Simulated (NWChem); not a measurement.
```csv
,SMILES,formula,geometry optimised at
A,C(Cl)C=C=CF,C4H4ClF,PBE0/def2-SVP
B,[OH][Pb][OH],"PbH2O2, singlet",PBE0/def2-SVP
C,C=C=C(C)C,C5H8,PBE0/def2-SVP
D,CNB(O)O,CH6BNO2,PBE0/def2-SVP
```

Task: Rank by dipole moment, lowest first, as NWChem gives it at B3LYP/def2-SVP; def2 core potentials past Kr. Flexible species stand in one conformer each, which need not be the lowest.

Result: A (0.19 D), C (0.63 D), D (1.92 D), B (3.30 D)
